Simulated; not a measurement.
**Ca2Sc: what a guessed cell relaxes into**

The task: take a trial cell of Ca2Sc to zero force and stress.

Program: an electronic-structure code. Level of theory: DFT PBE, scalar-relativistic, plane waves, PAW. These are calculated values, not measurements.

### 1 The system as given

It takes space group P6/mmm (No. 191, hexagonal). The conventional cell has a = 3.867 Å, b = 3.867 Å, c = 4.482 Å, α = 90.00°, β = 90.00°, γ = 120.00°. Around Ca (site symmetry -6m2) lie 3 Ca at 2.23 Å. Sc (site symmetry 6/mmm) has 12 Ca at 3.16 Å as nearest neighbours.

Coordinates:

```
CELL_PARAMETERS angstrom
3.86733 0.00000 0.00000
-1.93366 3.34921 0.00000
0.00000 0.00000 4.48178
ATOMIC_POSITIONS crystal
Ca 0.33333 0.66667 0.50000
Ca 0.66667 0.33333 0.50000
Sc 0.00000 0.00000 0.00000
```

Recipe of the guess: species swapped into a database cell of ErB2 (P6/mmm, No. 191), with Sc on the Er sites and Ca on the B sites. Lengths come from tabulated atomic sizes and are only a guess.

### 2 Probe: one point on a coarse mesh

input.yaml

```yaml
crystal:
  lattice:
    - [3.86732941, 0.0, 0.0]
    - [-1.9336647, 3.34920551, 0.0]
    - [0.0, 0.0, 4.48178183]
  atoms:
    - { symbol: Ca, position: [0.33333333, 0.66666667, 0.5] }
    - { symbol: Ca, position: [0.66666667, 0.33333333, 0.5] }
    - { symbol: Sc, position: [0.0, 0.0, 0.0] }
basis:
  ecutwfc: 420
kpoints:
  mp_grid: { grid: [6, 6, 4] }
hamiltonian:
  xc: pbe
scf:
  occupations: { method: gaussian, width: 0.1 }
  lower_state_search: "off"
output:
  forces: true
  stress: true
  eigenvalues: true
```

The run is started by

```sh
dft run input.yaml --threads 1 --pin off --max-ram 2048MiB --backend cpu --events-out ev --progress --plain --runs-dir out
```

Output (excerpt; [...] marks lines left out):

```text
Warning: RAYON_NUM_THREADS=1 ignored (pool sized by the plan → 1); use --threads N
[...]
Pseudopotentials: kind: paw
Pseudopotential: Ca, paw, valence charge 10, recommended cutoff 420 eV (normal), Ca.paw
Pseudopotential: Sc, paw, valence charge 11, recommended cutoff 420 eV (normal), Sc.paw
Functional definition: PBE
[...]
Crystal: 3 atoms, lattice volume = 58.050 Å³
Basis set: ecut = 420 eV, 1131 PW (Γ), exchange–correlation on 54×54×60 points (8 copies of the dense FFT grid, shifted against one another)
Bands: 20, of which v1, the nominal top of the filled ones, is band 16 counted from 1 (15 counted from 0)
Symmetry: 24 space group operations
Space group: P6/mmm (ITA 191), of the structure as read, at distance tolerance 3.9e-5 Å
k-points: 21 of 144
[...]
SCF iter   1: F=—  HF=-5762.683037 eV  |F-HF|=—  |Δ(HF+E_count)|=         —  Δρ=1.10e-2  dr2=1.21e-1  ethr=1.77e-3  ⟨swp⟩=6.4  Hψ=2348  notcnv=0
[...]
SCF iter   7: F=-5762.652652 eV  HF=-5762.652652 eV  |F-HF|=2.47e-8  |Δ(HF+E_count)|=   1.22e-7  Δρ=6.96e-6  dr2=3.56e-8  ethr=3.23e-10  ⟨swp⟩=5.6  Hψ=1858  notcnv=0
[...]
SCF converged after 7 iterations
Free energy (F): -5762.652652 eV
[...]
E sigma→0 (E₀):  -5762.639030 eV
Entropy (-TS):   -0.027243 eV (-9.081 meV/atom)
Fermi energy:    12.129968 eV
[...]
--- Forces (eV/Å), atoms counted from 1 ---
  atom   1  Ca     0.00000000    -0.00000000     0.00000000
  atom   2  Ca    -0.00000000     0.00000000     0.00000000
  atom   3  Sc     0.00000000    -0.00000000     0.00000000
[...]
--- Stress (GPa, compression-positive) ---
       39.156364      -0.000000       0.000000
        0.000000      39.156364       0.000000
        0.000000       0.000000      15.940267
  P = ⅓ Tr σ = 31.4177 GPa (314.177 kbar)
--- Band table (eV; the first three rows and the last of 21) ---
  k-point 0: bands = ["-37.1704", "-29.6472", "-27.3724", "-15.9316", "-15.7704", "-15.7704", "-11.7582", "-11.7582", "-10.1505", "-8.5816", "-8.1965", "-8.1965", "7.5986", "10.4914", "13.5905", "13.5905", "13.5994", "13.5994", "13.9212", "13.9212"]
[...]
```

Wall time 1.7 s (1 thread of Arm Neoverse V1, shared host); peak memory 0.3 GiB.

From the probe: pressure 31.4 GPa, largest force 0.00 eV/Å, gap on this mesh none (metal). A guess like this is first relaxed loosely on the coarse mesh.

### 3 A loose first relaxation

Edit input.yaml of step 2 so:

```diff
@@ -22 +22,6 @@
   eigenvalues: true
+relax:
+  adjacent_minimum: "off"
+  f_tol: 0.04
+  max_steps: 70
+  cell: { stress_tol: 0.4 }
```

The run is started by

```sh
dft run input.yaml --threads 1 --pin off --max-ram 2048MiB --backend cpu --events-out ev --progress --plain --runs-dir out
```

Output:

```text
Warning: RAYON_NUM_THREADS=1 ignored (pool sized by the plan → 1); use --threads N
Engine: dft, aarch64-unknown-linux-gnu
Pseudopotentials: kind: paw
Pseudopotential: Ca, paw, valence charge 10, recommended cutoff 420 eV (normal), Ca.paw
Pseudopotential: Sc, paw, valence charge 11, recommended cutoff 420 eV (normal), Sc.paw
Functional definition: PBE
  parameter kappa = 0.804
  parameter beta = 0.06672455060314922
  exchange = pbe_x(kappa = kappa, mu = beta*pi^2/3)
  correlation = pbe_c(beta = beta)
Crystal: 3 atoms, lattice volume = 58.050 Å³
Basis set: ecut = 420 eV, 1131 PW (Γ), exchange–correlation on 54×54×60 points (8 copies of the dense FFT grid, shifted against one another)
Bands: 20, of which v1, the nominal top of the filled ones, is band 16 counted from 1 (15 counted from 0)
Symmetry: 24 space group operations
Space group: P6/mmm (ITA 191), of the structure as read, at distance tolerance 3.9e-5 Å
k-points: 21 of 144
Non-local potential: Ca, projectors of the file, l = 0: 3, l = 1: 2, l = 2: 2
Non-local potential: Sc, projectors of the file, l = 0: 3, l = 1: 2, l = 2: 3, l = 3: 1
PAW form: soft (Blöchl's): semilocal exchange-correlation on the pseudo side does not see the compensation charge
PAW one-centre angular grid: Ca, 110 points (default); XC on 64 Gauss nodes
PAW one-centre angular grid: Sc, 590 points (default); XC on 64 Gauss nodes
Initial density: superposition of atomic densities (neutral atoms: chi_scale 0, normalization atom), corrected by the library's trained network
Initial wavefunctions: pseudopotential atomic-orbital guess
Functional: x = pbe(κ = 0.804, μ = 0.2195149727645171), c = pbe(β = 0.06672455060314922)
SCF iter   1: F=—  HF=-5762.683037 eV  |F-HF|=—  |Δ(HF+E_count)|=         —  Δρ=1.10e-2  dr2=1.21e-1  ethr=1.77e-3  ⟨swp⟩=6.4  Hψ=2348  notcnv=0
preconditioner: auto → Kerker (q_TF=auto, 2.457 Å⁻¹)  [metal: Δε(μ)=0.031 eV  Ē_g=2.423 eV  σ=0.100 eV  W_gap=0.17  n_scr=20 (ndim 8)  ℏωp=12.9 eV  f_vac=0.000  D(μ)=5.49/eV (n_scr^D=70)]
SCF iter   2: F=—  HF=-5762.664182 eV  |F-HF|=—  |Δ(HF+E_count)|=   1.89e-2  Δρ=6.23e-3  dr2=3.71e-2  ethr=3.91e-4  ⟨swp⟩=2.0  Hψ=668  notcnv=0
SCF iter   3: F=—  HF=-5762.656096 eV  |F-HF|=—  |Δ(HF+E_count)|=   8.09e-3  Δρ=3.13e-3  dr2=1.06e-2  ethr=1.20e-4  ⟨swp⟩=2.0  Hψ=562  notcnv=0
SCF iter   4: F=—  HF=-5762.653206 eV  |F-HF|=—  |Δ(HF+E_count)|=   2.89e-3  Δρ=5.17e-4  dr2=1.84e-4  ethr=3.41e-5  ⟨swp⟩=2.0  Hψ=491  notcnv=0
SCF iter   5: F=—  HF=-5762.653164 eV  |F-HF|=—  |Δ(HF+E_count)|=   4.19e-5  Δρ=1.53e-4  dr2=1.57e-5  ethr=5.93e-7  ⟨swp⟩=3.0  Hψ=754  notcnv=0
SCF iter   6: F=—  HF=-5762.652652 eV  |F-HF|=—  |Δ(HF+E_count)|=   5.12e-4  Δρ=2.60e-5  dr2=3.18e-7  ethr=5.07e-8  ⟨swp⟩=2.0  Hψ=621  notcnv=0  defer=3
SCF iter   7: F=-5762.652652 eV  HF=-5762.652652 eV  |F-HF|=2.47e-8  |Δ(HF+E_count)|=   1.23e-7  Δρ=6.96e-6  dr2=3.56e-8  ethr=3.23e-10  ⟨swp⟩=5.6  Hψ=1858  notcnv=0
SCF 1 converged in 7 iterations: F = -5762.652652 eV  dr2 = 3.56e-8
relax step   1: F+E_penalty+E_count = -5762.65265204 eV  Δ(F+E_penalty+E_count) = +0.000e0 eV  max|allowed force component| = 7.401e-17 eV/Å  Δτ_max = 0.0000 Å  P = +31.418 GPa  Ω = 58.050 Å³  (7 SCF iters, dr2 threshold 1.00e-7 eV, accepted)
Crystal: 3 atoms, lattice volume = 65.715 Å³
Basis set: ecut = 420 eV, 1299 PW (Γ), exchange–correlation on 54×54×60 points (8 copies of the dense FFT grid, shifted against one another)
Initial density: handed on by an earlier stage of this run
Initial wavefunctions: those handed on with the density
iter 1 solved again at ethr=2.62e-3 eV; its pass at ethr=3.10e-3 eV (dr2=8.13e-1 eV) is discarded
SCF iter   1: F=—  HF=-5764.101624 eV  |F-HF|=—  |Δ(HF+E_count)|=         —  Δρ=1.88e-2  dr2=8.18e-1  ethr=2.62e-3  ⟨swp⟩=1.0  Hψ=2625  notcnv=0
preconditioner: auto → Kerker (q_TF=auto, 2.407 Å⁻¹)  [metal: Δε(μ)=0.014 eV  Ē_g=2.280 eV  σ=0.100 eV  W_gap=0.08  n_scr=20 (ndim 8)  ℏωp=12.1 eV  f_vac=0.000  D(μ)=6.10/eV (n_scr^D=72)]
SCF iter   2: F=—  HF=-5763.985232 eV  |F-HF|=—  |Δ(HF+E_count)|=   1.16e-1  Δρ=8.11e-3  dr2=8.72e-2  ethr=2.62e-3  ⟨swp⟩=2.6  Hψ=724  notcnv=0
SCF iter   3: F=—  HF=-5763.969399 eV  |F-HF|=—  |Δ(HF+E_count)|=   1.58e-2  Δρ=4.10e-3  dr2=3.31e-2  ethr=2.81e-4  ⟨swp⟩=2.0  Hψ=537  notcnv=0
SCF iter   4: F=—  HF=-5763.961356 eV  |F-HF|=—  |Δ(HF+E_count)|=   8.04e-3  Δρ=8.55e-4  dr2=5.46e-4  ethr=1.07e-4  ⟨swp⟩=2.0  Hψ=568  notcnv=0
SCF iter   5: F=—  HF=-5763.961360 eV  |F-HF|=—  |Δ(HF+E_count)|=   4.73e-6  Δρ=1.78e-4  dr2=2.79e-5  ethr=1.76e-6  ⟨swp⟩=2.5  Hψ=666  notcnv=0
SCF iter   6: F=—  HF=-5763.960925 eV  |F-HF|=—  |Δ(HF+E_count)|=   4.35e-4  Δρ=4.44e-5  dr2=2.00e-6  ethr=9.00e-8  ⟨swp⟩=2.0  Hψ=614  notcnv=0
SCF iter   7: F=-5763.960925 eV  HF=-5763.960925 eV  |F-HF|=2.41e-8  |Δ(HF+E_count)|=   1.24e-7  Δρ=1.03e-5  dr2=5.93e-8  ethr=9.68e-10  ⟨swp⟩=6.3  Hψ=2016  notcnv=0
SCF 2 converged in 7 iterations: F = -5763.960925 eV  dr2 = 5.93e-8
relax step   2: F+E_penalty+E_count = -5763.96092530 eV  Δ(F+E_penalty+E_count) = -1.308e0 eV  max|allowed force component| = 7.401e-17 eV/Å  Δτ_max = 0.0000 Å  P = +20.115 GPa  Ω = 65.715 Å³  energy of the carried Pulay correction = -8.391e-4 eV  (7 SCF iters, dr2 threshold 3.00e-7 eV, accepted)
Crystal: 3 atoms, lattice volume = 72.606 Å³
Basis set: ecut = 420 eV, 1437 PW (Γ), exchange–correlation on 54×54×60 points (8 copies of the dense FFT grid, shifted against one another)
iter 1 solved again at ethr=1.82e-3 eV; its pass at ethr=3.10e-3 eV (dr2=5.63e-1 eV) is discarded
SCF iter   1: F=—  HF=-5764.981169 eV  |F-HF|=—  |Δ(HF+E_count)|=         —  Δρ=1.55e-2  dr2=5.67e-1  ethr=1.82e-3  ⟨swp⟩=1.0  Hψ=2727  notcnv=0
preconditioner: auto → Kerker (q_TF=auto, 2.367 Å⁻¹)  [metal: Δε(μ)=0.016 eV  Ē_g=2.163 eV  σ=0.100 eV  W_gap=0.09  n_scr=20 (ndim 8)  ℏωp=11.5 eV  f_vac=0.000  D(μ)=8.91/eV (n_scr^D=120)]
SCF iter   2: F=—  HF=-5764.905305 eV  |F-HF|=—  |Δ(HF+E_count)|=   7.59e-2  Δρ=6.60e-3  dr2=4.09e-2  ethr=1.82e-3  ⟨swp⟩=2.6  Hψ=700  notcnv=0
SCF iter   3: F=—  HF=-5764.898009 eV  |F-HF|=—  |Δ(HF+E_count)|=   7.30e-3  Δρ=3.26e-3  dr2=1.92e-2  ethr=1.32e-4  ⟨swp⟩=2.1  Hψ=590  notcnv=0
SCF iter   4: F=—  HF=-5764.893198 eV  |F-HF|=—  |Δ(HF+E_count)|=   4.81e-3  Δρ=6.08e-4  dr2=4.18e-4  ethr=6.18e-5  ⟨swp⟩=2.0  Hψ=565  notcnv=0
SCF iter   5: F=—  HF=-5764.893187 eV  |F-HF|=—  |Δ(HF+E_count)|=   1.15e-5  Δρ=1.07e-4  dr2=7.19e-6  ethr=1.35e-6  ⟨swp⟩=2.0  Hψ=497  notcnv=0
SCF iter   6: F=—  HF=-5764.892917 eV  |F-HF|=—  |Δ(HF+E_count)|=   2.70e-4  Δρ=2.49e-5  dr2=5.69e-7  ethr=2.32e-8  ⟨swp⟩=2.4  Hψ=696  notcnv=0
SCF iter   7: F=-5764.892917 eV  HF=-5764.892917 eV  |F-HF|=8.94e-9  |Δ(HF+E_count)|=   5.57e-8  Δρ=7.03e-6  dr2=3.30e-8  ethr=9.68e-10  ⟨swp⟩=6.1  Hψ=2001  notcnv=0
SCF 3 converged in 7 iterations: F = -5764.892917 eV  dr2 = 3.30e-8
relax step   3: F+E_penalty+E_count = -5764.89291664 eV  Δ(F+E_penalty+E_count) = -9.320e-1 eV  max|allowed force component| = 3.701e-17 eV/Å  Δτ_max = 0.0000 Å  P = +14.139 GPa  Ω = 72.606 Å³  energy of the carried Pulay correction = -1.498e-3 eV  (7 SCF iters, dr2 threshold 3.00e-7 eV, accepted)
[... from here on, the SCF cycles and remarks between the steps are left out ...]
relax step   4: F+E_penalty+E_count = -5765.64730994 eV  Δ(F+E_penalty+E_count) = -7.544e-1 eV  max|allowed force component| = 1.295e-16 eV/Å  Δτ_max = 0.0000 Å  P = +9.968 GPa  Ω = 79.041 Å³  energy of the carried Pulay correction = -2.047e-3 eV  (7 SCF iters, dr2 threshold 3.00e-7 eV, accepted)
relax step   5: F+E_penalty+E_count = -5766.36283202 eV  Δ(F+E_penalty+E_count) = -7.155e-1 eV  max|allowed force component| = 1.419e-16 eV/Å  Δτ_max = 0.0000 Å  P = +7.733 GPa  Ω = 82.208 Å³  energy of the carried Pulay correction = -2.267e-3 eV  (6 SCF iters, dr2 threshold 3.00e-7 eV, accepted)
relax step   6: F+E_penalty+E_count = -5766.95296437 eV  Δ(F+E_penalty+E_count) = -5.901e-1 eV  max|allowed force component| = 1.419e-16 eV/Å  Δτ_max = 0.0000 Å  P = +4.794 GPa  Ω = 85.625 Å³  energy of the carried Pulay correction = -2.500e-3 eV  (6 SCF iters, dr2 threshold 3.00e-7 eV, accepted)
relax step   7: F+E_penalty+E_count = -5767.39807375 eV  Δ(F+E_penalty+E_count) = -4.451e-1 eV  max|allowed force component| = 8.943e-17 eV/Å  Δτ_max = 0.0000 Å  P = +2.353 GPa  Ω = 87.272 Å³  energy of the carried Pulay correction = -2.585e-3 eV  (6 SCF iters, dr2 threshold 3.00e-7 eV, accepted)
relax step   8: F+E_penalty+E_count = -5767.62114291 eV  Δ(F+E_penalty+E_count) = -2.231e-1 eV  max|allowed force component| = 7.710e-17 eV/Å  Δτ_max = 0.0000 Å  P = +0.993 GPa  Ω = 86.792 Å³  energy of the carried Pulay correction = -2.515e-3 eV  (6 SCF iters, dr2 threshold 3.00e-7 eV, accepted)
relax step   9: F+E_penalty+E_count = -5767.66904704 eV  Δ(F+E_penalty+E_count) = -4.790e-2 eV  max|allowed force component| = 9.252e-17 eV/Å  Δτ_max = 0.0000 Å  P = +0.099 GPa  Ω = 85.258 Å³  energy of the carried Pulay correction = -2.366e-3 eV  (6 SCF iters, dr2 threshold 3.00e-7 eV, accepted)
relax step  10: F+E_penalty+E_count = -5767.67392669 eV  Δ(F+E_penalty+E_count) = -4.880e-3 eV  max|allowed force component| = 6.476e-17 eV/Å  Δτ_max = 0.0000 Å  P = -0.141 GPa  Ω = 86.308 Å³  energy of the carried Pulay correction = -2.454e-3 eV  (6 SCF iters, dr2 threshold 3.00e-7 eV, accepted)
relax step  11: F+E_penalty+E_count = -5768.17292765 eV  Δ(F+E_penalty+E_count) = -4.990e-1 eV  max|allowed force component| = 8.943e-17 eV/Å  Δτ_max = 0.0000 Å  P = +6.065 GPa  Ω = 86.308 Å³  stress off target by 8.92e0 GPa  SCF on the basis re-selected at this cell (its energy is not comparable with the rows above)  (7 SCF iters)
relax step  12: F+E_penalty+E_count = -5768.44504317 eV  Δ(F+E_penalty+E_count) = -2.721e-1 eV  max|allowed force component| = 4.472e-17 eV/Å  Δτ_max = 0.0000 Å  P = +4.330 GPa  Ω = 90.196 Å³  energy of the carried Pulay correction = -2.632e-4 eV  (6 SCF iters, dr2 threshold 3.00e-7 eV, accepted)
relax step  13: F+E_penalty+E_count = -5768.62234480 eV  Δ(F+E_penalty+E_count) = -1.773e-1 eV  max|allowed force component| = 4.163e-17 eV/Å  Δτ_max = 0.0000 Å  P = +2.443 GPa  Ω = 94.823 Å³  energy of the carried Pulay correction = -6.025e-4 eV  (6 SCF iters, dr2 threshold 3.00e-7 eV, accepted)
relax step  14: F+E_penalty+E_count = -5768.70054171 eV  Δ(F+E_penalty+E_count) = -7.820e-2 eV  max|allowed force component| = 2.621e-17 eV/Å  Δτ_max = 0.0000 Å  P = +0.579 GPa  Ω = 100.843 Å³  energy of the carried Pulay correction = -1.087e-3 eV  (6 SCF iters, dr2 threshold 3.00e-7 eV, accepted)
relax step  15: F+E_penalty+E_count = -5768.70648264 eV  Δ(F+E_penalty+E_count) = -5.941e-3 eV  max|allowed force component| = 9.252e-18 eV/Å  Δτ_max = 0.0000 Å  P = -0.146 GPa  Ω = 103.721 Å³  energy of the carried Pulay correction = -1.333e-3 eV  (6 SCF iters, dr2 threshold 3.00e-7 eV, accepted)
Basis set: ecut = 420 eV, 2027 PW (Γ), exchange–correlation on 80×80×48 points (8 copies of the dense FFT grid, shifted against one another)
iter 1 solved again at ethr=1.89e-6 eV; its pass at ethr=3.10e-3 eV (dr2=5.85e-4 eV) is discarded
SCF iter   1: F=—  HF=-5768.709194 eV  |F-HF|=—  |Δ(HF+E_count)|=         —  Δρ=1.56e-4  dr2=2.70e-6  ethr=1.89e-6  ⟨swp⟩=2.6  Hψ=2983  notcnv=0
eigensolver tolerance schedule: the retry pair's looser diagonalisation over-reported the residual by 215.90 of it (diagonalisation noise at 0.15 of the residual, at the tolerance the schedule requests for it); recorded, not acted on — ethr = c·dr2/N_el stays at c = 1.0e-1
preconditioner: auto → Kerker (q_TF=auto, 2.231 Å⁻¹)  [metal: Δε(μ)=0.005 eV  Ē_g=2.029 eV  σ=0.100 eV  W_gap=0.03  n_scr=26 (ndim 8)  ℏωp=9.6 eV  f_vac=0.000  D(μ)=10.86/eV (n_scr^D=142)]
SCF iter   2: F=—  HF=-5768.709173 eV  |F-HF|=—  |Δ(HF+E_count)|=   2.03e-5  Δρ=8.13e-5  dr2=7.20e-7  ethr=8.70e-9  ⟨swp⟩=2.1  Hψ=722  notcnv=0
SCF iter   3: F=—  HF=-5768.709176 eV  |F-HF|=—  |Δ(HF+E_count)|=   2.57e-6  Δρ=3.09e-6  dr2=3.34e-9  ethr=2.32e-9  ⟨swp⟩=2.3  Hψ=706  notcnv=0
iter 4 did not close the SCF: its close was put off for the readings that it lacked (scf_convergence_deferred on its scf_iter line)
SCF iter   4: F=-5768.709176 eV  HF=-5768.709176 eV  |F-HF|=1.91e-11  |Δ(HF+E_count)|=   2.46e-9  Δρ=5.88e-7  dr2=4.02e-10  ethr=1.08e-11  ⟨swp⟩=2.8  Hψ=748  notcnv=0
iter 5 did not close the SCF: its close was put off for the readings that it lacked (scf_convergence_deferred on its scf_iter line)
SCF iter   5: F=-5768.709176 eV  HF=-5768.709176 eV  |F-HF|=1.91e-11  |Δ(HF+E_count)|=  7.19e-11  Δρ=1.30e-7  dr2=4.12e-11  ethr=1.30e-12  ⟨swp⟩=2.1  Hψ=506  notcnv=0
SCF iter   6: F=-5768.709176 eV  HF=-5768.709176 eV  |F-HF|=1.82e-12  |Δ(HF+E_count)|=    0.00e0  Δρ=5.71e-8  dr2=5.53e-12  ethr=1.00e-12  ⟨swp⟩=2.0  Hψ=998  notcnv=0
SCF 16 converged in 6 iterations: F = -5768.709176 eV  dr2 = 5.53e-12
relax step  16: F+E_penalty+E_count = -5768.70917580 eV  Δ(F+E_penalty+E_count) = -2.693e-3 eV  max|allowed force component| = 1.773e-17 eV/Å  Δτ_max = 0.0000 Å  P = -0.103 GPa  Ω = 103.721 Å³  stress off target by 1.47e-1 GPa  SCF on the basis re-selected at this cell (its energy is not comparable with the rows above)  (6 SCF iters)
basis re-selected at this cell: Δ(F+E_penalty+E_count) = -2.693e-3 eV, ΔP = +0.043 GPa vs the last step (what re-selecting the basis moved, of the pressure what is left beyond the Pulay correction that the steps carried, after the strain that the cell walked since its last selection, with what the two solves' SCF thresholds leave and, on support functions, any second-order correction that the steps lacked; it is no measure of the basis error at this ecutwfc). The dense FFT grid was sized anew with the basis: this SCF ran on 40×40×24 points, the steps before it on 36×36×25, so part of this shift can come from that change (see relax.cell in the input reference). This SCF's stress stands 1.47e-1 GPa from its target on what of the cell is left free (relax.cell.stress_tol is 4.00e-1 GPa) and its largest allowed force component is 1.77e-17 eV/Å (relax.f_tol is 4.00e-2 eV/Å): within both
SCF converged after 6 iterations
Free energy (F): -5768.709176 eV
Harris-Foulkes:  -5768.709176 eV  (|F-HF|=1.82e-12)
Internal energy: -5768.654860 eV  (E = F + TS)
E sigma→0 (E₀):  -5768.682018 eV
Entropy (-TS):   -0.054316 eV (-18.105 meV/atom)
Fermi energy:    6.247094 eV
--- Per-component energies (eV) ---
  E_band       = -524.050915
  E_kinetic    = 811.759874
  E_local      = -2564.308146  (includes V_loc(G=0)·N_el)
  E_nonlocal   = 211.112142
  E_hartree    = 864.822626
  E_xc         = -375.689250
  E_vxc        = -467.326029  (∫ρ·V_xc dr)
  E_paw        = -2671.990070  (= ΣΔE_a)
  E_vpaw       = -244.933962  (= ΣTr[D̂ρ^β])
  E_aug_tail   = -0.000003  (compensation charges beyond the density's cutoff)
  E_ewald      = -2044.362034
  E_smearing   = -0.054316  (= −TS)
  E_closure    = 0.000000  (closes the sum)
  Σ components = -5768.709176   (vs F -5768.709176, Δ=0.00e0)
--- Forces (eV/Å), atoms counted from 1 ---
  atom   1  Ca     0.00000000     0.00000000     0.00000000
  atom   2  Ca    -0.00000000    -0.00000000     0.00000000
  atom   3  Sc     0.00000000     0.00000000     0.00000000
  max |Σ_I F_I| component: 2.31e-18 eV/Å
--- Stress (GPa, compression-positive) ---
       -0.080694      -0.000000       0.000000
        0.000000      -0.080694       0.000000
        0.000000       0.000000      -0.147124
  P = ⅓ Tr σ = -0.1028 GPa (-1.028 kbar)
--- Band table (eV; the first three rows and the last of 21) ---
  k-point 0: bands = ["-43.9992", "-35.2469", "-35.2042", "-22.6054", "-22.6054", "-22.5123", "-16.3449", "-16.3449", "-16.1509", "-16.1472", "-16.1472", "-16.1103", "1.9045", "5.8955", "6.2541", "6.2541", "6.4232", "6.4232", "7.4151", "8.0533"]
  k-point 1: bands = ["-43.9951", "-35.2366", "-35.1944", "-22.6002", "-22.6002", "-22.5638", "-16.3302", "-16.3302", "-16.2701", "-16.2193", "-16.1365", "-16.1365", "2.7803", "6.2225", "6.2225", "6.2491", "6.2491", "6.3708", "8.2786", "8.2786"]
  k-point 2: bands = ["-43.9910", "-35.2263", "-35.1846", "-22.6147", "-22.5949", "-22.5949", "-16.3865", "-16.3262", "-16.3154", "-16.3154", "-16.1258", "-16.1258", "4.9124", "5.0033", "6.0883", "6.0883", "6.1500", "6.1500", "8.2879", "8.2879"]
  k-point 20: bands = ["-43.9910", "-35.2055", "-35.2055", "-22.6149", "-22.5951", "-22.5951", "-16.3561", "-16.3561", "-16.3395", "-16.2215", "-16.2215", "-16.1011", "5.3568", "5.8350", "5.8350", "6.2286", "6.2286", "6.3708", "7.4284", "7.4284"]
--- Relaxed structure (14 steps of the walk, 14 accepted, 2 SCFs on fresh bases) ---
  F+E_penalty+E_count = -5768.70917580 eV   max|allowed force component| = 1.773e-17 eV/Å   (the final SCF, on the basis selected at the relaxed cell)
  cell:  # Å, volume = 103.7205 Å³
    - [5.864318968861706, -4.3773955410630054e-9, 0.0]
    - [-2.9321594806399176, 5.078649205117899, 0.0]
    - [0.0, 0.0, 3.482562278364166]
  atoms:
    - { symbol: Ca, position: [0.33333333333333326, 0.6666666666666666, 0.5] }
    - { symbol: Ca, position: [0.6666666666666665, 0.3333333333333333, 0.5] }
    - { symbol: Sc, position: [4.343370174919562e-35, 4.951740551496355e-35, 0.0] }
```

It took 34 s on 1 thread of Arm Neoverse V1, shared host; peak memory 0.37 GiB.

Relaxation path:

```csv
step,E - E(step 1) (eV/cell),largest force component (eV/Å),pressure (GPa),volume (Å³)
1,0.0000,0.0000,31.42,58.05
2,-1.3083,0.0000,20.11,65.72
3,-2.2403,0.0000,14.14,72.61
4,-2.9947,0.0000,9.97,79.04
5,-3.7102,0.0000,7.73,82.21
6,-4.3003,0.0000,4.79,85.63
7,-4.7454,0.0000,2.35,87.27
8,-4.9685,0.0000,0.99,86.79
9,-5.0164,0.0000,0.10,85.26
10,-5.0213,0.0000,-0.14,86.31
11,-5.5203,0.0000,6.06,86.31
12,-5.7924,0.0000,4.33,90.20
13,-5.9697,0.0000,2.44,94.82
14,-6.0479,0.0000,0.58,100.84
15,-6.0538,0.0000,-0.15,103.72
16,-6.0565,0.0000,-0.10,103.72
```

Step 1 is the start. Steps 11, 16 each repeat the geometry before them on a plane-wave basis chosen anew, so the energy can jump there without any move.

|  | before | after | change |
| --- | --- | --- | --- |
| a (Å) | 3.867 | 5.864 | +51.6 % |
| b (Å) | 3.867 | 5.864 | +51.6 % |
| c (Å) | 4.482 | 3.483 | -22.3 % |
| volume (Å³/atom) | 19.35 | 34.57 | +78.7 % |
| shortest distance (Å) | 2.233 | 3.386 | +51.6 % |
| space group (0.01 Å) | P6/mmm | P6/mmm | same |

The run keeps the 24 symmetry operations of the start, so it could not have lowered the symmetry.

[end of part 1 of 2]
